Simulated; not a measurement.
This session for vertical energies of changing the electron count of C3H6OSi, SMILES O=C=CC[SiH3] with the Python package of the program (0.2.0) holds a mistake.

Notebook, run cell by cell (the value of a cell's last expression is shown):

```python
import dft as az
from ase import Atoms
```

```python
def energy_of(molecule, charge=0, unpaired=0):
    calc = (
        molecule.calculation()
        .basis(gaussian='def2-SVPD')
        .functional('r2scan0')
        .hubbard('O', 'p', u_eff=4.0)
    )
    if charge:
        calc = calc.charge(charge)
    if unpaired:
        calc = calc.spin('collinear', total=unpaired)
    return calc.run().report['free_energy_ev']
```

```python
atoms = Atoms(['O', 'C', 'C', 'C', 'Si', 'H', 'H', 'H', 'H', 'H', 'H'], positions=[
    [-1.0869, 0.1094, 3.0608],
    [-0.3906, -0.0415, 2.164],
    [0.4066, -0.2494, 1.1697],
    [0.1122, -0.7124, -0.1888],
    [-0.0743, 0.6155, -1.4963],
    [1.4952, -0.0698, 1.3717],
    [0.7972, -1.4664, -0.513],
    [-0.8871, -1.2269, -0.1379],
    [-0.4339, 0.0521, -2.7512],
    [-1.0999, 1.6264, -1.0727],
    [1.2268, 1.306, -1.5857],
])
molecule = az.Crystal.molecule_from_ase(atoms)

# delta-SCF style differences, no relaxation
parent = energy_of(molecule, 0, 0)
cation = energy_of(molecule, 1, 1)
print(f'E(N)   = {parent:.5f} eV')
print(f'E(N-1) = {cation:.5f} eV  (1 unpaired)')
print(f'vertical ionisation energy {cation - parent:.3f} eV')
anion = energy_of(molecule, -1, 1)
print(f'E(N+1) = {anion:.5f} eV  (1 unpaired)')
print(f'vertical electron affinity {parent - anion:.3f} eV' + ('' if anion < parent else ' (unbound in this basis)'))
print(f'fundamental gap IP - EA = {cation + anion - 2 * parent:.3f} eV')
```

    Traceback (most recent call last):
      File "<cell 3>", line 17, in <module>
        parent = energy_of(molecule, 0, 0)
      File "<cell 2>", line 12, in energy_of
        return calc.run().report['free_energy_ev']
               ~~~~~~~~^^
      ...
    dft.RefusalError: invalid value for `basis.gaussian`: such a run doesn't read hamiltonian.hubbard; remove what it names

Find the fault and give the corrected session.

The fault: a Hubbard U isn't read in a Gaussian basis. The correction:

```diff
--- before
+++ after
@@
         .functional('r2scan0')
-        .hubbard('O', 'p', u_eff=4.0)
     )
```

Run as a notebook:

(earlier cells as before)

**Cell 2**
```python
def energy_of(molecule, charge=0, unpaired=0):
    calc = (
        molecule.calculation()
        .basis(gaussian='def2-SVPD')
        .functional('r2scan0')
    )
    if charge:
        calc = calc.charge(charge)
    if unpaired:
        calc = calc.spin('collinear', total=unpaired)
    return calc.run().report['free_energy_ev']
```

**Cell 3**
```python
atoms = Atoms(['O', 'C', 'C', 'C', 'Si', 'H', 'H', 'H', 'H', 'H', 'H'], positions=[
    [-1.0869, 0.1094, 3.0608],
    [-0.3906, -0.0415, 2.164],
    [0.4066, -0.2494, 1.1697],
    [0.1122, -0.7124, -0.1888],
    [-0.0743, 0.6155, -1.4963],
    [1.4952, -0.0698, 1.3717],
    [0.7972, -1.4664, -0.513],
    [-0.8871, -1.2269, -0.1379],
    [-0.4339, 0.0521, -2.7512],
    [-1.0999, 1.6264, -1.0727],
    [1.2268, 1.306, -1.5857],
])
molecule = az.Crystal.molecule_from_ase(atoms)

# delta-SCF style differences, no relaxation
parent = energy_of(molecule, 0, 0)
cation = energy_of(molecule, 1, 1)
print(f'E(N)   = {parent:.5f} eV')
print(f'E(N-1) = {cation:.5f} eV  (1 unpaired)')
print(f'vertical ionisation energy {cation - parent:.3f} eV')
anion = energy_of(molecule, -1, 1)
print(f'E(N+1) = {anion:.5f} eV  (1 unpaired)')
print(f'vertical electron affinity {parent - anion:.3f} eV' + ('' if anion < parent else ' (unbound in this basis)'))
print(f'fundamental gap IP - EA = {cation + anion - 2 * parent:.3f} eV')
```
Output:
```text
E(N)   = -13121.39914 eV
E(N-1) = -13112.75725 eV  (1 unpaired)
vertical ionisation energy 8.642 eV
E(N+1) = -13120.60150 eV  (1 unpaired)
vertical electron affinity -0.798 eV (unbound in this basis)
fundamental gap IP - EA = 9.440 eV
```

Notes:
- Total energies depend on the basis set; only differences at equal settings carry meaning.
- The geometry is a force-field or estimated start, not a minimum of this method, and the basis set is short of its limit. All parts are taken at fixed geometry, without zero-point energy. At an unrelaxed start these energies can be a whole eV from those at the minimum, and a small affinity can change sign.
- A negative electron affinity means that the anion is unbound here; its size hangs on the basis and tends to about zero as the basis grows, and so does its part in any gap built on it.
- Finished in 62 s on 1 thread of Arm Neoverse V1, on a shared host, peak memory 0.55 GiB.
